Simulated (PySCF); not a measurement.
# C6H9BO2: runs on many settings, part 2 of 2

PySCF 2.14.0. Atoms count from 0. The steps go on from the part before.

### 6 Indirect couplings: PBE0/IGLO-II

What the job is given:

```
{"job": {"kind": "j", "xc": "PBE0", "basis": "IGLO-II", "scf": {"guess": "sap"}}, "charge": 0, "multiplicity": 1}
C      1.758457     0.546086     1.295064
C      1.256952    -0.571351     0.794611
C      1.306643    -0.959244    -0.641259
B     -0.092900    -0.584269    -1.416935
O     -1.261172    -1.301214    -0.693711
C     -1.938835    -0.686132     0.175113
C     -1.829051     0.668436     0.458686
C     -0.992301     1.413812    -0.367974
O     -0.280653     0.934656    -1.289848
H      2.300100     1.245677     0.678699
H      1.661244     0.804670     2.336759
H      0.715667    -1.250077     1.445673
H      1.485473    -2.031703    -0.725886
H      2.128117    -0.440288    -1.135949
H     -0.140012    -0.871002    -2.563527
H     -2.686079    -1.288083     0.696811
H     -2.427031     1.134916     1.218110
H     -0.973377     2.501469    -0.276095
```

Method: PBE0/IGLO-II indirect spin-spin coupling, non-relativistic, gas phase.

The log of the run:

```text
final grid: 149224 points
cycle   1  E = -398.0812395601  dE =  8.023e+00  |g| = 5.005e+00  |ddm| = 4.254e+01
cycle   2  E = -359.9214164173  dE =  3.816e+01  |g| = 1.310e+01  |ddm| = 4.384e+01
cycle   3  E = -404.9594857624  dE = -4.504e+01  |g| = 4.051e+00  |ddm| = 1.256e+01
cycle   4  E = -408.0365153396  dE = -3.077e+00  |g| = 1.775e+00  |ddm| = 3.224e+00
cycle   5  E = -408.7894172007  dE = -7.529e-01  |g| = 8.835e-01  |ddm| = 1.768e+00
cycle   6  E = -408.9323996792  dE = -1.430e-01  |g| = 5.180e-01  |ddm| = 8.789e-01
cycle   7  E = -408.9830355224  dE = -5.064e-02  |g| = 1.175e-01  |ddm| = 3.907e-01
cycle   8  E = -408.9852977028  dE = -2.262e-03  |g| = 6.765e-02  |ddm| = 1.187e-01
cycle   9  E = -408.9862395073  dE = -9.418e-04  |g| = 1.784e-02  |ddm| = 5.490e-02
cycle  10  E = -408.9862916685  dE = -5.216e-05  |g| = 7.410e-03  |ddm| = 1.531e-02
cycle  11  E = -408.9863022915  dE = -1.062e-05  |g| = 1.229e-03  |ddm| = 4.649e-03
cycle  12  E = -408.9863026079  dE = -3.163e-07  |g| = 5.462e-04  |ddm| = 1.384e-03
cycle  13  E = -408.9863026773  dE = -6.948e-08  |g| = 1.392e-04  |ddm| = 5.234e-04
cycle  14  E = -408.9863026827  dE = -5.338e-09  |g| = 6.657e-05  |ddm| = 1.733e-04
cycle  15  E = -408.9863026835  dE = -8.527e-10  |g| = 2.923e-05  |ddm| = 6.085e-05
converged SCF energy = -408.9863026835

Indirect spin-spin couplings (Hz)
  i      j    bonds     total        FC       PSO       DSO        SD
  0 C    3 B    3      2.922     2.676     0.018    -0.020     0.249
  0 C    9 H    1    142.587   141.534     0.323     0.731         -
  0 C   10 H    1    143.636   142.548     0.409     0.679         -
  0 C   11 H    2     -0.496     1.194    -1.253    -0.438         -
  0 C   12 H    3      8.041     8.178     0.293    -0.431         -
  0 C   13 H    3      6.802     7.173    -0.417     0.046         -
  0 C   14 H    4      0.228     0.262     0.235    -0.270         -
  1 C    3 B    2     -5.701    -5.448    -0.096     0.087    -0.245
  1 C    9 H    2     -2.815    -0.926    -1.465    -0.423         -
  1 C   10 H    2     -2.689    -0.900    -1.324    -0.466         -
  1 C   11 H    1    136.869   136.042    -0.176     1.002         -
  1 C   12 H    2     -7.950    -7.693    -0.212    -0.045         -
  1 C   13 H    2     -6.148    -5.729    -0.363    -0.057         -
  1 C   14 H    3      4.651     4.657     0.256    -0.261         -
  2 C    3 B    1     48.191    48.368    -1.004     0.334     0.494
  2 C    9 H    3      6.361     6.548    -0.236     0.049         -
  2 C   10 H    3      9.945    10.094     0.299    -0.447         -
  2 C   11 H    2      3.923     4.180    -0.111    -0.147         -
  2 C   12 H    1    115.086   113.084     1.070     0.932         -
  2 C   13 H    1    114.324   112.397     0.965     0.962         -
  2 C   14 H    2      3.891     4.001    -0.177     0.067         -
  2 C   15 H    4     -0.167    -0.138     0.233    -0.262         -
  2 C   16 H    5     -0.471    -0.448     0.252    -0.275         -
  2 C   17 H    4     -0.238    -0.204     0.226    -0.260         -
  3 B    4 O    1     12.030    12.350     0.521    -0.191    -0.651
  3 B    5 C    2     -2.237    -2.037    -0.148    -0.031    -0.020
  3 B    6 C    3      5.309     5.525    -0.184     0.012    -0.045
  3 B    7 C    2     -2.411    -2.105    -0.241    -0.033    -0.032
  3 B    8 O    1     11.596    11.212     1.037    -0.193    -0.460
  3 B    9 H    4     -1.984    -1.962     0.016    -0.027    -0.010
  3 B   10 H    4     -2.192    -2.147     0.259    -0.305     0.001
  3 B   11 H    3      1.490     1.567    -0.058     0.017    -0.036
  3 B   12 H    2     -6.953    -7.016    -0.196     0.143     0.115
  3 B   13 H    2     -5.607    -5.655    -0.216     0.167     0.097
  3 B   14 H    1    129.009   128.699    -1.490     1.409     0.391
  3 B   15 H    3      3.944     3.999     0.571    -0.656     0.030
  3 B   16 H    4      0.168     0.250     0.438    -0.524     0.004
  3 B   17 H    3      4.298     4.358     0.555    -0.661     0.046
  4 O   12 H    3     -0.674    -0.613     0.039    -0.100         -
  4 O   13 H    3     -5.886    -6.008    -0.033     0.155         -
  4 O   14 H    2    -11.417   -11.477     0.160    -0.100         -
  4 O   15 H    2    -14.390   -16.090     1.500     0.200         -
  4 O   16 H    3     -0.803    -1.675     0.562     0.309         -
  5 C   11 H    5      0.455     0.319    -0.208     0.344         -
  5 C   12 H    4      0.273     0.288     0.198    -0.214         -
  5 C   13 H    4      0.534     0.606     0.270    -0.342         -
  5 C   14 H    3      2.573     2.705     0.272    -0.404         -
  5 C   15 H    1    166.320   166.257    -1.051     1.114         -
  5 C   16 H    2      4.266     5.512    -1.014    -0.232         -
  5 C   17 H    3      5.449     5.399     0.506    -0.456         -
  6 C   11 H    6      0.319     0.269    -0.120     0.170         -
  6 C   12 H    5     -0.335    -0.281     0.201    -0.255         -
  6 C   14 H    4     -0.214    -0.008     0.100    -0.306         -
  6 C   15 H    2     10.302    11.204    -0.644    -0.257         -
  6 C   16 H    1    165.421   164.080     0.328     1.013         -
  6 C   17 H    2     10.229    11.083    -0.609    -0.245         -
  7 C   12 H    4      0.671     0.735     0.284    -0.348         -
  7 C   13 H    4      0.169     0.178     0.192    -0.200         -
  7 C   14 H    3      2.723     2.872     0.263    -0.413         -
  7 C   15 H    3      5.536     5.481     0.509    -0.455         -
  7 C   16 H    2      4.258     5.465    -0.989    -0.218         -
  7 C   17 H    1    168.452   168.431    -1.106     1.128         -
  8 O    9 H    5     -0.251    -0.137     0.001    -0.115         -
  8 O   12 H    3     -5.757    -5.865    -0.050     0.158         -
  8 O   13 H    3     -1.180    -1.102     0.045    -0.122         -
  8 O   14 H    2    -11.471   -11.620     0.250    -0.101         -
  8 O   15 H    4      0.191     0.327    -0.387     0.252         -
  8 O   16 H    3     -0.982    -1.799     0.511     0.306         -
  8 O   17 H    2    -14.029   -15.824     1.601     0.194         -
  9 H   10 H    2     -2.493    -2.594     3.340    -3.239         -
  9 H   11 H    3     15.201    15.821     2.453    -3.072         -
  9 H   12 H    4     -2.126    -1.942     1.202    -1.386         -
  9 H   13 H    4     -0.979    -1.019    -1.559     1.599         -
 10 H   11 H    3     10.050    10.525    -0.084    -0.391         -
 10 H   12 H    4     -1.220    -1.050     1.450    -1.620         -
 10 H   13 H    4     -1.035    -0.808     1.345    -1.572         -
 11 H   12 H    3      5.699     5.734    -0.157     0.123         -
 11 H   13 H    3      9.595     9.818     2.338    -2.561         -
 11 H   14 H    4     -0.268    -0.167     1.102    -1.203         -
 11 H   17 H    6     -0.169    -0.048     0.860    -0.980         -
 12 H   13 H    2    -13.824   -13.940     2.072    -1.955         -
 12 H   14 H    3      1.964     1.965     0.005    -0.006         -
 12 H   15 H    5     -0.195    -0.102     0.743    -0.836         -
 12 H   17 H    5     -0.163    -0.021     1.381    -1.523         -
 13 H   14 H    3      1.613     1.614    -0.020     0.019         -
 14 H   16 H    5     -0.261    -0.062     1.421    -1.620         -
 15 H   16 H    3      3.810     4.040     0.085    -0.316         -
 15 H   17 H    4      2.156     2.309     1.686    -1.840         -
 16 H   17 H    3      3.656     3.870     0.070    -0.283         -
```

It took 63 s on 1 thread of Arm Neoverse V1, shared host; peak memory 1.1 GiB.

A choice of the couplings up to four bonds, sorted by the number of bonds; isotopes 11B, 13C, 1H, 17O:

```
   pair  bonds  J (Hz)  Fermi contact (Hz)  dihedral (°)
 C7–H17      1   168.5               168.4             –
 C5–H15      1   166.3               166.3             –
 C6–H16      1   165.4               164.1             –
 C0–H10      1   143.6               142.5             –
  C0–H9      1   142.6               141.5             –
 C1–H11      1   136.9               136.0             –
 B3–H14      1   129.0               128.7             –
 C2–H12      1   115.1               113.1             –
 C2–H13      1   114.3               112.4             –
 O4–H15      2   -14.4               -16.1             –
 O8–H17      2   -14.0               -15.8             –
H12–H13      2   -13.8               -13.9             –
 O8–H14      2   -11.5               -11.6             –
 O4–H14      2   -11.4               -11.5             –
 C6–H15      2    10.3                11.2             –
 C6–H17      2    10.2                11.1             –
 C1–H12      2    -8.0                -7.7             –
 B3–H12      2    -7.0                -7.0             –
 H9–H11      3    15.2                15.8          -180
H10–H11      3    10.1                10.5             1
 C2–H10      3     9.9                10.1           177
H11–H13      3     9.6                 9.8          -160
 C0–H12      3     8.0                 8.2           142
 C0–H13      3     6.8                 7.2            23
  C2–H9      3     6.4                 6.5            -3
 O4–H13      3    -5.9                -6.0          -179
 O8–H12      3    -5.8                -5.9          -179
 B3–H10      4    -2.2                -2.1             –
H15–H17      4     2.2                 2.3             –
 H9–H12      4    -2.1                -1.9             –
  B3–H9      4    -2.0                -2.0             –
H10–H12      4    -1.2                -1.1             –
H10–H13      4    -1.0                -0.8             –
```

The spin-dipole term was solved for some atoms only; pairs without it lack that part.

The response was solved for the nuclei of B, H alone, so couplings that need other nuclei can be missing.

Quadrupole couplings from the field gradients of the same density:

```
atom  isotope  eQq/h (MHz)     η
  O4      17O       -6.888  0.71
  O8      17O       -6.740  0.81
  B3      11B       -2.661  0.78
```

### 7 Summary of results

The summary covers parts 1 to 2.

| quantity | value |
| --- | --- |
| lowest singlet (LC-wPBE/pcSseg-0) | 3.77 eV (329 nm), f = 0.032 |
| brightest single state of those computed | state 6, 7.36 eV, f = 0.302 |
| lowest triplet | 2.62 eV |
| largest coupling of the table (PBE0/IGLO-II) | ¹J(C,H) C7–H17, 168.5 Hz |
| property runs in this session | 5, of which 2 failed and 1 gave unsound results |

**Reading.** Single values in the summary come from the first sound run of each kind (PBE0/IGLO-II; LC-wPBE/pcSseg-0), which need not be the best level. The first singlet state (HOMO→LUMO 0.94) lies at 3.77 eV and is weak; of the 6 states computed, the strongest absorption comes from state 6 at 7.36 eV (the last computed, so partners may be missing). The lowest triplet lies 1.15 eV below the lowest singlet (triplets in Tamm-Dancoff, singlets in full TDDFT). The basis of LC-wPBE/pcSseg-0 has no diffuse functions, so Rydberg states are missing and the high states are unreliable. In the run at PBE0/IGLO-II, the largest coupling of the table is C7–H17, 168.5 Hz, of which the Fermi-contact term gives 168.4 Hz. Couplings across rotatable bonds belong to this one conformer; where others are populated, the observed values are averages.
